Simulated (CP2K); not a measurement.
# CH4FOSi (SMILES [CH2][SiH](O)F): GFN1-xTB

What is the energy change on altering one bond length of CH4FOSi at GFN1-xTB? 

The calculation is run with CP2K 2026.2.

## (1) The system as given

CH4FOSi: 8 atoms, total charge 0, spin state doublet. SMILES: `[CH2][SiH](O)F`. Geometry: relaxed at PBE0-D4/def2-TZVP. This is one conformer, not always the lowest.

Bond lengths: C1–Si2 1.832 Å, Si2–O3 1.633 Å, Si2–F4 1.599 Å, C1–H5 1.086 Å, C1–H6 1.086 Å, Si2–H7 1.476 Å, O3–H8 0.958 Å. Angles: C1–Si2–O3 112.6°, C1–Si2–F4 106.6°, O3–Si2–F4 110.7°, C1–Si2–H7 114.2°, O3–Si2–H7 105.1°, F4–Si2–H7 107.6°, Si2–C1–H5 122.7°, Si2–C1–H6 122.3°, Si2–O3–H8 118.2°, H5–C1–H6 114.9°.

## (2) The energy at GFN1-xTB

molecule.inp

```
&global
   project molecule
   run_type ENERGY
   print_level MEDIUM
&end global

&force_eval
   method QUICKSTEP
   &dft
      multiplicity 2
      unrestricted_kohn_sham T
      &qs
         method XTB
         eps_default 1.0E-10
         &xtb
            gfn_type TBLITE
            &tblite
               method GFN1
            &end tblite
            check_atomic_charges F
         &end xtb
      &end qs
      &poisson
         periodic NONE
         poisson_solver ANALYTIC
      &end poisson
      &scf
         scf_guess ATOMIC
         eps_scf 1.0E-06
         max_scf 150
         added_mos 4
         &diagonalization
            algorithm STANDARD
         &end diagonalization
         &mixing
            method DIRECT_P_MIXING
            alpha 0.4
         &end mixing
         &smear ON
            method FERMI_DIRAC
            electronic_temperature [K] 300
            fixed_magnetic_moment 1.0
         &end smear
      &end scf
      # extra output
      &print
         &moments
            periodic F
            reference COM
            max_moment 1
         &end moments
         &mo ON
            energies T
            occupation_numbers T
            ndigits 6
            &each
               qs_scf 0
            &end each
            add_last NUMERIC
         &end mo
         &hirshfeld OFF
         &end hirshfeld
      &end print
   &end dft
   # atoms, cell and kinds
   &subsys
      # box in angstrom
      &cell
         abc 15.3 14.9 14.8
         periodic NONE
      &end cell
      &coord
         C     -1.137900     0.500400     0.212700
         Si     0.368300    -0.275300    -0.483200
         O      1.355200    -0.875000     0.671700
         F      1.114500     0.855100    -1.332300
         H     -1.496300     1.474500    -0.105100
         H     -1.767700    -0.003400     0.939800
         H      0.102300    -1.410300    -1.389200
         H      1.553900    -0.323300     1.429800
      &end coord
      &topology
         &center_coordinates
         &end center_coordinates
      &end topology
   &end subsys
&end force_eval
```

Started as:

```bash
$ OMP_NUM_THREADS=1 cp2k.psmp molecule.inp > molecule.out
```

Standard output:

```text
CP2K| version string:                                       CP2K version 2026.2
[...]
 GLOBAL| Method name                                                        CP2K
[...]
 GLOBAL| Run type                                                         ENERGY
[...]
                             - Atoms:                                          8
[...]
                             - Spherical basis functions:                     29
[...]
 Number of electrons:                                                         13
[...]
  *** SCF run converged in    16 steps ***
[...]
  Fermi energy:                                                -0.27975807960738
[...]
 TB_DIPOLE| Moment [Debye]         -1.14607485       0.24105682       1.68597919
 TB_DIPOLE| Derivative [a.u.]       0.00000000       0.00000000       0.00000000
[...]
 ENERGY| Total FORCE_EVAL ( QS ) energy [hartree]            -16.053798198926213
[...]
```

Wall time 0.24 s (1 thread of Arm Neoverse V2, shared host).

## (3) The distorted shape, same level

calc.inp

```
&GLOBAL
   PROJECT calc
   RUN_TYPE ENERGY
   PRINT_LEVEL MEDIUM
&END GLOBAL

&FORCE_EVAL
   METHOD QS
   &DFT
      MULTIPLICITY 2
      UKS T
      &QS
         METHOD XTB
         EPS_DEFAULT 1.0E-10
         &XTB
            GFN_TYPE TBLITE
            &TBLITE
               METHOD GFN1
            &END TBLITE
            CHECK_ATOMIC_CHARGES F
         &END XTB
      &END QS
      &POISSON
         PERIODIC NONE
         POISSON_SOLVER ANALYTIC
      &END POISSON
      &SCF
         SCF_GUESS ATOMIC
         EPS_SCF 1.0E-06
         MAX_SCF 150
         ADDED_MOS 4
         &DIAGONALIZATION
            ALGORITHM STANDARD
         &END DIAGONALIZATION
         &MIXING
            METHOD DIRECT_P_MIXING
            ALPHA 0.4
         &END MIXING
         &SMEAR ON
            METHOD FERMI_DIRAC
            ELECTRONIC_TEMPERATURE [K] 300
            FIXED_MAGNETIC_MOMENT 1.0
         &END SMEAR
      &END SCF
      &PRINT
         &MOMENTS
            PERIODIC F
            REFERENCE COM
            MAX_MOMENT 1
         &END MOMENTS
         &MO ON
            ENERGIES T
            OCCUPATION_NUMBERS T
            NDIGITS 6
            &EACH
               QS_SCF 0
            &END EACH
            ADD_LAST NUMERIC
         &END MO
         &HIRSHFELD OFF
         &END HIRSHFELD
      &END PRINT
   &END DFT
   &SUBSYS
      &CELL
         ABC 15.5 15 14.8
         PERIODIC NONE
      &END CELL
      &COORD
         C     -1.363831     0.616756     0.317086
         Si     0.368300    -0.275300    -0.483200
         O      1.355200    -0.875000     0.671700
         F      1.114500     0.855100    -1.332300
         H     -1.722231     1.590856    -0.000714
         H     -1.993631     0.112956     1.044186
         H      0.102300    -1.410300    -1.389200
         H      1.553900    -0.323300     1.429800
      &END COORD
      &TOPOLOGY
         &CENTER_COORDINATES
         &END CENTER_COORDINATES
      &END TOPOLOGY
   &END SUBSYS
&END FORCE_EVAL
```

Started as:

```bash
$ OMP_NUM_THREADS=1 cp2k.psmp -i calc.inp -o calc.out
```

Standard output:

```text
CP2K| version string:                                       CP2K version 2026.2
[...]
 GLOBAL| Method name                                                        CP2K
[...]
 GLOBAL| Run type                                                         ENERGY
[...]
                             - Atoms:                                          8
[...]
                             - Spherical basis functions:                     29
[...]
 Number of electrons:                                                         13
[...]
  *** SCF run converged in    16 steps ***
[...]
  Fermi energy:                                                -0.28220889948530
[...]
 TB_DIPOLE| Moment [Debye]         -0.59314513      -0.04358976       1.43782346
 TB_DIPOLE| Derivative [a.u.]       0.00000000       0.00000000       0.00000000
[...]
 ENERGY| Total FORCE_EVAL ( QS ) energy [hartree]            -16.038738217645449
[...]
```

Run time: 0.24 s. Hardware: 1 thread of Arm Neoverse V2, shared host.

## (4) Summary of results

Level: GFN1-xTB.

```
                                                          quantity         value
                                         first shape: total energy  -16.05380 Eh
            first shape: dipole moment (from atomic charges alone)        2.05 D
                   first shape: HOMO energy (highest over α and β)     -10.85 eV
                    first shape: LUMO energy (lowest over α and β)      -9.77 eV
                                    first shape: dispersion energy  -5.18 kJ/mol
                                     distorted shape: total energy  -16.03874 Eh
        distorted shape: dipole moment (from atomic charges alone)        1.56 D
               distorted shape: HOMO energy (highest over α and β)     -10.45 eV
                distorted shape: LUMO energy (lowest over α and β)      -9.22 eV
                                distorted shape: dispersion energy  -5.06 kJ/mol
energy change with the C1–Si2 bond stretched from 1.832 to 2.106 Å      0.410 eV
```

**Reading.** With the C1–Si2 bond stretched from 1.832 to 2.106 Å the energy rises by 0.41 eV (39.5 kJ/mol). The first shape isn't relaxed at this level, so the change isn't measured from a minimum. The dipole (first shape) comes from point charges on the atoms alone, without atomic dipoles, so it is partial. The dipole (distorted shape) comes from point charges on the atoms alone, without atomic dipoles, so it is partial.
